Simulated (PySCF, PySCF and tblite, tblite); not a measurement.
# C₅H₃F₂OSe−: a path driven as rotation about a bond, and NMR exchange, part 2 of 2

PySCF and tblite. Atoms count from 0. The steps go on from the part before.

## 8. Shieldings, end: PBE/pcSseg-1

The job: settings as JSON, then the geometry in Å.

```
{"job": {"kind": "nmr", "xc": "PBE", "basis": "pcSseg-1", "pop": false}, "charge": -1, "multiplicity": 1}
O     -0.716622     1.949818     1.482932
C     -0.027715     1.216040     0.814911
Se     1.980824     1.655440     0.592264
C      2.070345     0.100389    -0.470956
C      0.883650    -0.524064    -0.583417
C     -0.229878     0.052911     0.088828
C     -1.558707    -0.579333     0.007854
F     -2.543208     0.214993    -0.540478
F     -2.093094    -0.956991     1.221248
H      3.005931    -0.197721    -0.910270
H      0.764608    -1.432573    -1.160219
H     -1.531089    -1.495160    -0.608234
```

What it wrote:

```text
coarse grid: 56432 points
cycle   1  E = -2867.4308130070  dE =  4.161e-01  |g| = 1.411e+00  |ddm| = 3.850e+00
cycle   2  E = -2865.0560258246  dE =  2.375e+00  |g| = 3.190e+00  |ddm| = 5.326e+00
cycle   3  E = -2867.4240635540  dE = -2.368e+00  |g| = 1.090e+00  |ddm| = 5.224e+00
cycle   4  E = -2867.6838763605  dE = -2.598e-01  |g| = 3.176e-01  |ddm| = 1.384e+00
cycle   5  E = -2867.6673476243  dE =  1.653e-02  |g| = 3.762e-01  |ddm| = 7.176e-01
cycle   6  E = -2867.7062654498  dE = -3.892e-02  |g| = 1.062e-01  |ddm| = 5.483e-01
cycle   7  E = -2867.7090912475  dE = -2.826e-03  |g| = 3.485e-02  |ddm| = 1.755e-01
cycle   8  E = -2867.7094499076  dE = -3.587e-04  |g| = 1.329e-02  |ddm| = 6.549e-02
cycle   9  E = -2867.7094819239  dE = -3.202e-05  |g| = 3.075e-03  |ddm| = 1.114e-02
cycle  10  E = -2867.7094837927  dE = -1.869e-06  |g| = 1.457e-03  |ddm| = 4.674e-03
final grid: 119648 points
cycle  11  E = -2867.7094816849  dE =  5.157e-06  |g| = 4.839e-03  |ddm| = 8.410e-03
cycle  12  E = -2867.7094153225  dE =  6.636e-05  |g| = 1.719e-02  |ddm| = 2.695e-02
cycle  13  E = -2867.7094871638  dE = -7.184e-05  |g| = 1.150e-03  |ddm| = 2.122e-02
cycle  14  E = -2867.7094874447  dE = -2.809e-07  |g| = 2.408e-04  |ddm| = 1.198e-03
cycle  15  E = -2867.7094874598  dE = -1.507e-08  |g| = 4.682e-05  |ddm| = 3.053e-04
cycle  16  E = -2867.7094874602  dE = -4.252e-10  |g| = 1.606e-05  |ddm| = 6.229e-05
converged SCF energy = -2867.7094874602

GIAO shielding tensors (ppm)
atom      isotropic    diamagn.    paramagn.     s11        s22        s33       span
  0 O      -81.501     399.474    -480.975   -371.470    -57.256    184.223    555.693
  1 C       -8.078     241.325    -249.403    -55.306      1.397     29.674     84.980
  2 Se    1173.962    3001.075   -1827.113    674.391   1416.570   1430.926    756.535
  3 C       77.414     252.729    -175.314     -8.488    109.629    131.102    139.590
  4 C       57.037     246.865    -189.828    -27.044     72.323    125.833    152.876
  5 C       89.515     263.529    -174.014     59.523     81.207    127.815     68.292
  6 C       51.274     234.843    -183.569     28.421     61.468     63.933     35.512
  7 F      268.030     472.157    -204.127    150.510    314.450    339.128    188.619
  8 F      268.378     472.168    -203.790    150.692    314.655    339.788    189.095
  9 H       26.602      31.508      -4.907     23.654     26.406     29.745      6.092
 10 H       26.068      31.875      -5.807     24.651     25.257     28.297      3.646
 11 H       24.886      28.678      -3.792     22.560     24.319     27.778      5.218
```

Run time: 34 s. Hardware: 1 thread of Arm Neoverse V2, shared host; peak memory 0.74 GiB.

This run: HOMO 0.26 eV, LUMO 3.67 eV.

## 9. The path in numbers

The job: settings as JSON, then the geometry in Å.

```
{"job": {"smiles": "[O-]c1[se]ccc1C(F)F", "charge": -1, "mult": 1, "motion": "rotation", "what": "aryl alkyl", "atoms": [5, 6], "drives": [{"terms": [["t", [4, 5, 6, 7], 0.16666666666666666], ["t", [4, 5, 6, 8], 0.16666666666666666], ["t", [4, 5, 6, 11], 0.16666666666666666], ["t", [1, 5, 6, 7], 0.16666666666666666], ["t", [1, 5, 6, 8], 0.16666666666666666], ["t", [1, 5, 6, 11], 0.16666666666666666]], "by": 180, "n": 12}], "study": "path", "level": {"kind": "nmr", "xc": "PBE", "basis": "pcSseg-1"}, "fields": [100, 500, 700], "first": 5, "seed": 411, "kind": "path"}, "charge": -1, "multiplicity": 1}
O     -0.921575     2.375494     0.025403
C     -0.113610     1.464544    -0.002326
Se     1.878307     1.846547    -0.080961
C      2.113284    -0.027904    -0.081918
C      0.946145    -0.697151    -0.034192
C     -0.239546     0.084302     0.007579
C     -1.591815    -0.487840     0.058545
F     -1.815694    -1.305756     1.153151
F     -1.886199    -1.327100    -1.002240
H      3.104823    -0.442655    -0.117733
H      0.892088    -1.776262    -0.027776
H     -2.365009     0.293096     0.076440
```

What it wrote:

```text
stationary points (kcal/mol above the start)
  n  kind          group   xTB      DFT    lowest mode
  0  minimum      Cs       0.00     0.00      53.5
  1  saddle       C1       5.93     6.72     -44.6
  2  minimum      Cs       4.03     4.19      37.1

GFN2-xTB energies: T/K, barrier G, reaction G (kcal/mol), k forward, k back (1/s)
 150.00     5.97     3.93   1.27e+04   6.76e+09
 200.00     6.07     3.92   1.94e+06   3.71e+10
 250.00     6.18     3.91   4.09e+07   1.06e+11
 298.15     6.30     3.90   2.98e+08   2.14e+11
 350.00     6.44     3.88   1.39e+09   3.71e+11
 400.00     6.58     3.87   4.25e+09   5.57e+11
 500.00     6.87     3.86   2.06e+10      1e+12

PBE/pcSseg-1 + D3(BJ) energies: T/K, barrier G, reaction G (kcal/mol), k forward, k back (1/s)
 150.00     6.75     4.09        907   8.37e+08
 200.00     6.86     4.08   2.68e+05   7.75e+09
 250.00     6.97     4.07    8.4e+06   3.04e+10
 298.15     7.09     4.06   7.91e+07   7.48e+10
 350.00     7.22     4.05    4.5e+08   1.52e+11
 400.00     7.36     4.04   1.58e+09   2.54e+11
 500.00     7.66     4.02   9.34e+09   5.35e+11
```

Barriers by level (kcal/mol; entropies in cal/(mol K)). Zero-point and thermal terms come from xTB in every row. ΔG‡ leaves symmetry out; the rate counts equivalent paths (a factor of 2); effective ΔG‡, where given, is the barrier that would give that rate by Eyring's equation alone:

```csv
level,ΔE‡,with zero-point,ΔH‡,ΔS‡,ΔG‡ (298 K),ΔE of reaction,k at 298 K (1/s),effective ΔG‡
GFN2-xTB,5.93,5.76,5.26,-3.5,6.30,4.03,3e+08,5.89
PBE/pcSseg-1 + D3(BJ),6.72,6.55,6.05,-3.5,7.09,4.19,7.9e+07,6.68
```

Sites that the driver pairs across this motion, and where their lines would merge (no couplings; faster rotations or exchange between molecules can average them sooner):

```csv
nucleus,sites: shielding (ppm),proton frequency (MHz),spread (Hz),coalescence (K),lines at 298 K
77Se,Se2: 1241; Se2 (end): 1174,700,8952,not given,–
17O,O0: -38.8; O0 (end): -81.5,700,4055,not given,–
19F,"F7, F8: 269.7; F7, F8 (end): 268.2",700,987,not given,–
13C,C5: 86.4; C5 (end): 89.5,700,554,not given,–
1H,H10: 25.33; H10 (end): 26.07,700,515,not given,–
13C,C4: 59.6; C4 (end): 57.0,700,453,not given,–
13C,C6: 53.5; C6 (end): 51.3,700,394,not given,–
13C,C1: -9.0; C1 (end): -8.1,700,155,not given,–
```

A dash: the driver gave no coalescence for this row (it judged the minor form too scarce).

Rows that set an atom against itself at the end compare its shielding in the two forms.

Lines of quadrupolar nuclei are broad, so their coalescence could hardly be seen.

## 10. Nudged elastic band, band settings drawn wide

The job: settings as JSON, then the geometry in Å.

```
{"job": {"images": 11, "spring": 1.0, "start": "scan", "climb": true, "fmax": 0.03, "method": "GFN2-xTB", "steps": 200, "xc": "GFN2-xTB", "basis": "xTB", "kind": "neb"}, "charge": -1, "multiplicity": 1}
O     -0.921575     2.375494     0.025403
C     -0.113610     1.464544    -0.002326
Se     1.878307     1.846547    -0.080961
C      2.113284    -0.027904    -0.081918
C      0.946145    -0.697151    -0.034192
C     -0.239546     0.084302     0.007579
C     -1.591815    -0.487840     0.058545
F     -1.815694    -1.305756     1.153151
F     -1.886199    -1.327100    -1.002240
H      3.104823    -0.442655    -0.117733
H      0.892088    -1.776262    -0.027776
H     -2.365009     0.293096     0.076440
```

What it wrote:

```text
image   E - E0 / eV
  0       0.0000
  1       0.0232
  2       0.0837
  3       0.1577
  4       0.2192
  5       0.2521
  6       0.2554
  7       0.2346
  8       0.2053
  9       0.1827
 10       0.1748
```

The highest point is number 6, 5.9 kcal/mol above the first.

## 11. Results

The summary covers parts 1 to 2.

| quantity | value |
| --- | --- |
| barrier (PBE/pcSseg-1 + D3(BJ)) | ΔE‡ 6.7, ΔG‡(298 K) 7.1 kcal/mol |
| barrier (GFN2-xTB) | ΔE‡ 5.9 kcal/mol |
| rate at 298 K | 7.9e+07 s⁻¹ |
| end of the path | 4.2 kcal/mol from the start |

In words: The barrier is 6.7 kcal/mol at the DFT level (xTB: 5.9); with thermal terms and the count of paths the DFT value gives a rate of 7.9e+07 s⁻¹ at 298 K. An error of 1.4 kcal/mol changes that rate tenfold.
